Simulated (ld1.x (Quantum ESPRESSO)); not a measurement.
**A TM potential for erbium, from input to tests**

Aim: build the potential from the settings below, then test how well it stands in for the atom: other configurations, scattering, ghost states and the plane-wave cutoff that it needs.

Program: ld1.x (Quantum ESPRESSO) 7.5. Reference atom: LDA (PW92), scalar-relativistic, spherical and spin-unpolarised. All values are calculated.

## 1. The atom and the settings

Typed settings, in words:

* element: erbium (Er, Z = 68)
* type: norm-conserving Troullier–Martins (Kleinman–Bylander form)
* frozen core: [Xe]
* valence charge: 14
* reference configuration: 4f12 5d0 6s2 6p0
* partial waves: 6s (bound): rc 3.45 bohr; 5d (bound, empty): rc 0.70 bohr; 4f (bound): rc 1.25 bohr; 6p (bound, empty): rc 3.15 bohr
* local potential: the p channel
* core correction: Bessel-smoothed model core, default radius (core density twice the valence density)

An earlier all-electron run gives the scale for the radii.

All-electron outer shells of the reference configuration (LDA (PW92), scalar-relativistic, ld1.x):

```tsv
shell	level (eV)	outermost node (bohr)	outermost maximum (bohr)
5s	-52.02	0.60	1.11
5p	-26.53	0.65	1.28
6s	-3.99	1.52	3.30
4f	-3.36	–	0.51
6p	-1.18	1.87	4.74
5d	-1.08	0.73	2.13
```

## 2. Generating the potential

Er.in

```
 &input
   title='Er', zed=68., rel=1, dft='PW', iswitch=3,
   config='[Xe] 4f12 5d0 6s2 6p0',
   nld=4, rlderiv=3.75, eminld=-2.0, emaxld=5.0, deld=0.02
 /
 &inputp
   pseudotype=2, tm=.true., lloc=1,
   nlcc=.true., new_core_ps=.true.,
   file_pseudopw='Er.UPF', file_wfcaegen='ae.wfc', file_wfcncgen='nc.wfc', file_beta='beta', file_chi='chi'
 /
4
6S  1  0   2.00   0.00  3.45  3.45  0.0
5D  3  2   0.00   0.00  0.70  0.70  0.0
4F  4  3  12.00   0.00  1.25  1.25  0.0
6P  2  1   0.00   0.00  3.15  3.15  0.0
 &test
   configts(1)='4f12 5d0 6s2 6p0'
 /
```

Run with:

```console
$ ld1.x < Er.in > Er.out
```

What the program wrote to Er.out (without the banner and most projector matrices):

```text
     Program LD1 v.7.5
     --------------------------- All-electron run ----------------------------

     Er
     scalar relativistic calculation

     atomic number is 68.00
     dft =PW   lsd =0 sic =0 latt =0  beta=0.20 tr2=1.0E-14
     Exchange-correlation= PW
                           (   1   4   0   0   0   0   0)
     mesh =1267 r(mesh) = 100.03222 a.u. xmin = -7.00 dx = 0.01250
     1 Ry =  13.60569312 eV, c = 137.03599908

     n l     nl                  e(Ry)          e(Ha)          e(eV)
     1 0     1S 1( 2.00)     -4213.3430     -2106.6715    -57325.4523
     2 0     2S 1( 2.00)      -707.9059      -353.9529     -9631.5498
     2 1     2P 1( 6.00)      -626.3537      -313.1768     -8521.9759
     3 0     3S 1( 2.00)      -158.5735       -79.2868     -2157.5024
     3 1     3P 1( 6.00)      -133.7693       -66.8847     -1820.0246
     4 0     4S 1( 2.00)       -31.2352       -15.6176      -424.9764
     4 1     4P 1( 6.00)       -23.0735       -11.5367      -313.9309
     3 2     3D 1(10.00)      -102.6669       -51.3335     -1396.8545
     5 0     5S 1( 2.00)        -3.8237        -1.9118       -52.0237
     5 1     5P 1( 6.00)        -1.9498        -0.9749       -26.5290
     4 2     4D 1(10.00)       -12.1420        -6.0710      -165.2007
     4 3     4F 1(12.00)        -0.2467        -0.1234        -3.3571
     5 2     5D 1( 0.00)        -0.0793        -0.0396        -1.0783
     6 0     6S 1( 2.00)        -0.2929        -0.1465        -3.9857
     6 1     6P 1( 0.00)        -0.0869        -0.0434        -1.1821

     final scf error:  4.7E-16 reached in  33 iterations

     Etot =  -26156.218164 Ry,  -13078.109082 Ha, -355873.477591 eV

     Ekin =   28354.541356 Ry,   14177.270678 Ha,  385783.188329 eV
     Encl =  -64212.190631 Ry,  -32106.095316 Ha, -873651.360484 eV
     Eh   =   10240.155640 Ry,    5120.077820 Ha,  139324.415163 eV
     Exc  =    -538.724528 Ry,    -269.362264 Ha,   -7329.720600 eV

     normalization and overlap integrals

     s(1S/1S) =  1.000000  <r> =   0.0204  <r2> =    0.0006  r(max) =   0.0128
     s(2S/2S) =  1.000000  <r> =   0.0865  <r2> =    0.0088  r(max) =   0.0728
     s(2P/2P) =  1.000000  <r> =   0.0767  <r2> =    0.0072  r(max) =   0.0596
     s(3S/3S) =  1.000000  <r> =   0.2256  <r2> =    0.0581  r(max) =   0.2081
     s(3P/3P) =  1.000000  <r> =   0.2247  <r2> =    0.0585  r(max) =   0.2030
     s(4S/4S) =  1.000000  <r> =   0.5084  <r2> =    0.2919  r(max) =   0.4750
     s(4P/4P) =  1.000000  <r> =   0.5394  <r2> =    0.3312  r(max) =   0.4931
     s(3D/3D) =  1.000000  <r> =   0.2039  <r2> =    0.0488  r(max) =   0.1662
     s(5S/5S) =  1.000000  <r> =   1.2525  <r2> =    1.7697  r(max) =   1.1113
     s(5P/5P) =  1.000000  <r> =   1.4986  <r2> =    2.5675  r(max) =   1.2751
     s(4D/4D) =  1.000000  <r> =   0.5840  <r2> =    0.3963  r(max) =   0.5120
     s(4F/4F) =  1.000001  <r> =   0.8323  <r2> =    0.9759  r(max) =   0.5056
     s(5D/5D) =  1.000000  <r> =   3.5344  <r2> =   16.2915  r(max) =   2.1287
     s(6S/6S) =  1.000000  <r> =   3.9623  <r2> =   17.9335  r(max) =   3.2969
     s(6P/6P) =  1.000000  <r> =   5.7727  <r2> =   38.5593  r(max) =   4.7374

     ------------------------ End of All-electron run ------------------------

     --------------------- Generating NC pseudopotential ---------------------

      Generating local pot.: lloc=1, matching radius rcloc =   3.1500

      Computing core charge for nlcc:

       r > 0.68 : true rho core
      Core charge pseudized with two Bessel functions
      Integrated core pseudo-charge :  35.64

      Wfc   6S  rcut= 3.423  Using Troullier-Martins method

      Wfc   5D  rcut= 0.709  Using Troullier-Martins method

      Wfc   4F  rcut= 1.259  Using Troullier-Martins method

     ------------------- End of pseudopotential generation -------------------

     [... the all-electron block is printed once more ...]


     Computing logarithmic derivative in   3.75941

       Warning: n=3, l=2 expected 0 nodes, found 5
       Setting wfc to zero for this iteration
       (This warning will only be printed once per wavefunction)

     Computing logarithmic derivative in   3.75941
     Computing the partial wave expansion
     R is outside the sphere for l=    0 j= 0.00
       no projector for channel:   1
     R is outside the sphere for l=    2 j= 0.00
     R is outside the sphere for l=    3 j= 0.00

     ---------------------- Testing the pseudopotential ----------------------

     Er
     scalar relativistic calculation

     atomic number is 68.00   valence charge is 14.00
     dft =PW   lsd =0 sic =0 latt =0  beta=0.20 tr2=1.0E-14
     mesh =1267 r(mesh) = 100.03222 xmin = -7.00 dx = 0.01250

     n l     nl             e AE (Ry)        e PS (Ry)    De AE-PS (Ry)
     4 3     4F   1(12.00)       -0.24675       -0.24674       -0.00001
     3 2     5D   1( 0.00)       -0.07925       -0.07925        0.00000
     1 0     6S   1( 2.00)       -0.29294       -0.29294        0.00000
     2 1     6P   1( 0.00)       -0.08688       -0.08688        0.00000

     eps = 6.0E-15  iter =  7

     Etot =  -26156.218164 Ry,  -13078.109082 Ha, -355873.477591 eV
     Etotps =  -295.677186 Ry,    -147.838593 Ha,   -4022.893059 eV

     Ekin =     394.322549 Ry,     197.161274 Ha,    5365.031587 eV
     Encl =    -332.827228 Ry,    -166.413614 Ha,   -4528.345130 eV
     Ehrt =     169.605829 Ry,      84.802914 Ha,    2307.604858 eV
     Ecxc =    -167.207455 Ry,     -83.603728 Ha,   -2274.973321 eV
     (Ecc =    -125.138174 Ry,     -62.569087 Ha,   -1702.591590 eV)
     Epseu=    -359.570880 Ry,    -179.785440 Ha,   -4892.211053 eV

     ---------------------- End of pseudopotential test ----------------------
```

Run time: 4.5 s. Hardware: 1 thread of Intel Xeon Platinum 8488C, shared host. This counts the later configuration tests of the new file too.

Partial waves on a coarse radial grid (AE all-electron, PS pseudo):

```
r (bohr)    6p AE   6p PS    5d AE    5d PS
   0.173  -0.0666  0.0032   0.1006   0.0000
   0.345   0.0788  0.0124  -0.1543   0.0000
   0.518   0.0736  0.0265  -0.1784   0.0000
   0.690  -0.0350  0.0432  -0.0403  -0.0389
   0.862  -0.1278  0.0608   0.1229   0.1229
   1.035  -0.1730  0.0774   0.2609   0.2609
   1.208  -0.1750  0.0918   0.3631   0.3631
   1.380  -0.1473  0.1038   0.4334   0.4334
   1.553  -0.1018  0.1144   0.4795   0.4795
   1.725  -0.0474  0.1248   0.5073   0.5073
   1.898   0.0106  0.1369   0.5220   0.5220
   2.070   0.0678  0.1522   0.5274   0.5274
   2.242   0.1224  0.1723   0.5264   0.5264
   2.415   0.1735  0.1981   0.5208   0.5208
   2.588   0.2201  0.2293   0.5121   0.5121
   2.760   0.2617  0.2639   0.5014   0.5014
   2.932   0.2985  0.2988   0.4894   0.4894
   3.105   0.3310  0.3310   0.4763   0.4763
   3.278   0.3591  0.3591   0.4627   0.4627
   3.450   0.3828  0.3828   0.4488   0.4488
   3.623   0.4027  0.4027   0.4345   0.4345
   3.795   0.4188  0.4188   0.4203   0.4203
   3.968   0.4316  0.4316   0.4059   0.4059
   4.140   0.4413  0.4413   0.3916   0.3916
   4.312   0.4480  0.4480   0.3774   0.3774
   4.485   0.4522  0.4522   0.3633   0.3633
```

(Part 1 of 2 ends here.)
